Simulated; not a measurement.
# 4 H2O + 1 SH2 in a periodic box: molecular dynamics, part 3 of 3

The plan is to see how the packed molecules move, order and perhaps react. The start is relaxed first. Runs: 120 steps of 0.5 fs under a Langevin thermostat at 350 K; 200 steps of 0.5 fs at constant energy, with velocities drawn for 350 K. The molecules were packed at random to 0.89 g/cm³.

DFT r2SCAN, plane waves, PAW, scalar-relativistic, no spin polarisation. Earlier steps stand in the parts before.

### 11 Positions and forces

Positions (Å) and forces (eV/Å):

```xyz
15
Lattice="5.828 0.000 0.000 0.000 5.828 0.000 0.000 0.000 5.828" Properties=species:S:1:pos:R:3:forces:R:3 pbc="T T T" time_fs=14.5 T=389 dE=-0.0712
O     4.644    4.377    1.530   -1.347   -0.212   -0.260
H     4.760    5.210    1.065    0.481    0.224   -0.065
H     5.405    4.082    1.990    0.989    0.113   -0.008
O     1.976    2.881    0.960    0.834    0.891    2.205
H     2.678    3.493    0.672   -0.774   -0.915   -0.249
H     1.533    2.414    0.289   -0.089   -0.216   -1.589
O     4.638    0.773    5.711   -1.329   -0.134    1.295
H     4.200    1.623    5.790    0.021   -0.146    0.080
H     5.287    0.892    5.060    1.329    0.360   -1.309
O     1.178    1.230    4.192   -1.107    2.036    0.061
H     1.518    1.411    3.331    0.042    0.320   -0.713
H     1.468    0.374    4.337    1.046   -2.591    0.577
S     3.048    4.259    4.240   -0.542   -0.634   -0.767
H     3.695    4.487    3.058    0.176    0.323    0.075
H     2.384    3.275    3.528    0.271    0.582    0.666
15
Lattice="5.828 0.000 0.000 0.000 5.828 0.000 0.000 0.000 5.828" Properties=species:S:1:pos:R:3:forces:R:3 pbc="T T T" time_fs=28.5 T=452 dE=-0.1853
O     4.693    4.493    1.475    0.326    0.482    0.021
H     4.760    5.342    0.984   -0.478   -0.330   -0.124
H     5.585    4.414    1.803    0.108   -0.465    0.122
O     1.824    2.947    1.063   -0.287   -0.446   -0.715
H     2.778    3.035    1.102    0.029    0.297   -0.131
H     1.624    2.728    0.126    0.257    0.095    1.147
O     4.686    0.718    5.701    1.890   -0.115   -1.051
H     4.221    1.532    5.754   -0.406    0.814    0.079
H     5.546    0.947    5.226   -1.394   -0.370    0.569
O     1.154    1.130    4.197    1.768   -1.582   -0.261
H     1.482    1.541    3.390   -0.555   -0.031    0.064
H     1.755    0.289    4.224   -1.274    1.411    0.222
S     3.063    4.225    4.215   -0.718   -0.385    0.197
H     3.649    4.726    3.110    0.177   -0.192   -0.409
H     2.304    3.306    3.507    0.557    0.817    0.271
15
Lattice="5.828 0.000 0.000 0.000 5.828 0.000 0.000 0.000 5.828" Properties=species:S:1:pos:R:3:forces:R:3 pbc="T T T" time_fs=43.0 T=422 dE=-0.1311
O     4.752    4.610    1.451    1.840   -0.606   -0.384
H     4.661    5.269    0.725   -0.234   -0.011    0.597
H     5.732    4.433    1.383   -1.662   -0.054    0.447
O     1.677    2.995    1.195    0.641   -0.289   -0.245
H     2.618    3.016    1.362    0.347    0.440    0.867
H     1.793    2.808    0.268   -0.995   -0.199   -0.676
O     4.751    0.703    5.650   -2.074    1.428    0.284
H     4.275    1.553    5.780    0.779   -1.148   -0.228
H     5.572    0.909    5.240    1.269    0.250   -0.753
O     1.170    1.021    4.210   -1.387    1.899   -0.711
H     0.939    1.370    3.323    0.426   -0.602    0.957
H     1.840    0.375    4.107    1.000   -1.147   -0.279
S     3.074    4.205    4.198   -0.465   -0.168   -0.141
H     3.794    4.581    3.117    0.339    0.063   -0.154
H     2.208    3.556    3.367    0.177    0.143    0.420
15
Lattice="5.828 0.000 0.000 0.000 5.828 0.000 0.000 0.000 5.828" Properties=species:S:1:pos:R:3:forces:R:3 pbc="T T T" time_fs=57.0 T=436 dE=-0.1572
O     4.819    4.651    1.450   -2.120   -0.528    1.772
H     4.696    5.427    0.920    0.341    0.769   -0.908
H     5.607    4.218    1.258    1.908   -0.690   -0.559
O     1.565    3.015    1.322    0.565    0.569    0.470
H     2.428    3.458    1.506   -0.991   -0.699   -0.877
H     1.550    2.711    0.416    0.474    0.078   -0.001
O     4.790    0.748    5.551    0.138   -0.601   -0.275
H     4.534    1.641    5.690   -0.166    0.812    0.000
H     5.658    0.754    5.080   -0.241    0.181    0.509
O     1.178    0.959    4.199    1.357   -0.455    1.198
H     0.627    0.928    3.450   -0.348   -0.151   -1.470
H     1.875    0.250    4.117   -0.776    0.696   -0.072
S     3.084    4.198    4.178    0.040    0.267    0.967
H     4.003    4.293    3.197   -0.018    0.130   -0.466
H     2.111    3.719    3.410   -0.163   -0.377   -0.288
15
Lattice="5.828 0.000 0.000 0.000 5.828 0.000 0.000 0.000 5.828" Properties=species:S:1:pos:R:3:forces:R:3 pbc="T T T" time_fs=71.5 T=394 dE=-0.0808
O     4.872    4.644    1.491    0.978    0.201   -0.601
H     4.937    5.502    0.968   -0.122   -1.435    0.396
H     5.635    4.038    1.291   -0.966    1.161    0.220
O     1.457    3.054    1.423   -1.728   -1.654    0.182
H     2.023    3.765    1.238    1.284    0.817   -0.825
H     1.462    2.392    0.716    0.465    0.856    0.290
O     4.805    0.828    5.450    0.535   -0.386    0.562
H     4.704    1.774    5.488   -0.245    0.300    0.013
H     5.755    0.717    5.175   -0.749    0.241   -0.321
O     1.188    0.894    4.164    0.737   -1.240   -0.806
H     0.776    0.591    3.332    0.198    0.502    0.770
H     1.897    0.198    4.269   -0.423    0.733   -0.115
S     3.095    4.196    4.174    0.086    0.215    1.140
H     3.868    4.226    3.092    0.522    0.311   -0.628
H     2.174    3.514    3.521   -0.573   -0.622   -0.277
15
Lattice="5.828 0.000 0.000 0.000 5.828 0.000 0.000 0.000 5.828" Properties=species:S:1:pos:R:3:forces:R:3 pbc="T T T" time_fs=85.5 T=353 dE=-0.0065
O     4.923    4.637    1.550   -0.738   -0.081    1.234
H     4.905    5.176    0.797   -0.485    1.462   -1.384
H     5.679    4.104    1.402    0.924   -1.184    0.227
O     1.333    3.104    1.482    1.381    1.044   -1.623
H     1.892    3.662    0.874   -0.691   -0.150    1.248
H     1.511    2.298    1.014   -0.466   -0.953    0.149
O     4.812    0.915    5.412   -1.986    1.358    0.729
H     4.500    1.844    5.318    0.226   -1.069    0.271
H     5.562    0.898    4.851    1.407   -0.257   -0.646
O     1.239    0.810    4.111   -0.571    0.813   -0.883
H     0.978    0.519    3.238   -0.315    0.188   -0.068
H     2.011    0.283    4.223    0.942   -0.814    0.567
S     3.105    4.183    4.178    0.527    0.310    1.321
H     3.712    4.456    3.020    0.279   -0.157   -0.582
H     2.408    3.136    3.780   -0.436   -0.510   -0.559
15
Lattice="5.828 0.000 0.000 0.000 5.828 0.000 0.000 0.000 5.828" Properties=species:S:1:pos:R:3:forces:R:3 pbc="T T T" time_fs=100.0 T=373 dE=-0.0430
O     4.956    4.664    1.612   -0.371    0.283   -1.556
H     4.769    4.991    0.678    0.551   -0.619    1.852
H     5.599    3.914    1.561   -0.552    0.971   -0.337
O     1.237    3.155    1.486    0.480   -0.722   -0.117
H     1.916    3.429    0.868   -0.078    0.133    0.048
H     1.229    2.199    1.408   -0.095    0.148   -0.031
O     4.766    1.014    5.389    1.946   -1.387   -0.545
H     4.319    1.815    5.251   -0.591    1.379   -0.323
H     5.612    1.053    4.837   -1.229   -0.095    0.847
O     1.321    0.763    4.000    0.798   -0.631    1.397
H     1.011    0.499    3.152   -0.350   -0.423   -0.735
H     1.825   -0.061    4.329   -0.874    1.265   -0.811
S     3.139    4.154    4.202    0.081   -0.570    0.880
H     3.600    4.435    2.985    0.533    0.291   -0.642
H     2.626    2.987    3.768   -0.251   -0.025    0.071
```

Reading of run 2. The temperature starts at 350 K and averages 388 K in the second half, where it ranges from 309 to 441 K; the start was no minimum (force components up to 1.8 eV/Å), and the potential energy that it sheds (5 meV/atom) turns into motion. The total energy strays from its start by at most 0.25 meV/atom, 0.5 % of the mean kinetic energy, which is good for a step of 0.5 fs. The cutoff lies far under the datasets' advice, so the forces are not those of the functional. Over the second half H atoms stand 0.6 Å (root mean square) from where they began, and the farthest move is 1.3 Å.

### 12 Results

What follows sums up all 3 parts.

| quantity | value |
| --- | --- |
| relaxation of the start | 12 moves, 2.174 eV lower |
| run 1: length | 120 steps of 0.5 fs |
| run 1: temperature, first and last step | 327 and 234 K |
| run 1: temperature, second half | mean 251 K, from 188 to 315 K |
| run 1: potential energy, second half | +32 meV/atom from this run's first step |
| run 1: mean square displacement, second half | H 0.118, O 0.082, S 0.004 Å² |
| run 2: length | 200 steps of 0.5 fs |
| run 2: temperature, first and last step | 350 and 373 K |
| run 2: temperature, second half | mean 388 K, from 309 to 441 K |
| run 2: potential energy, second half | -5 meV/atom from this run's first step |
| run 2: largest change of the total energy | 0.25 meV/atom |
| run 2: mean square displacement, second half | H 0.383, O 0.351, S 0.023 Å² |

In words: Mean temperatures of the second halves: 251 K, 388 K. In the last run: over the second half H atoms stand 0.6 Å (root mean square) from where they began, and the farthest move is 1.3 Å. A run of 100 fs with 15 atoms shows the motion but fixes no equilibrium value. The nuclei move classically, without zero-point motion, which matters most for hydrogen. The settings are cheap ones for dynamics (low accuracy level or one k-point).

Wall time of the runs with 15 atoms in the input: r2SCAN relaxation, 2.1 min; r2SCAN dynamics run (2 runs), 9.4 to 16 min each. They ran on one thread of Arm Neoverse V1. Launch command: `dft run input.yaml --threads 1 --pin off --max-ram 3072MiB --backend cpu --events-out ev --progress --plain --runs-dir out`. Each time covers all that its run computed. The hosts were shared with other jobs. The program was a development build.
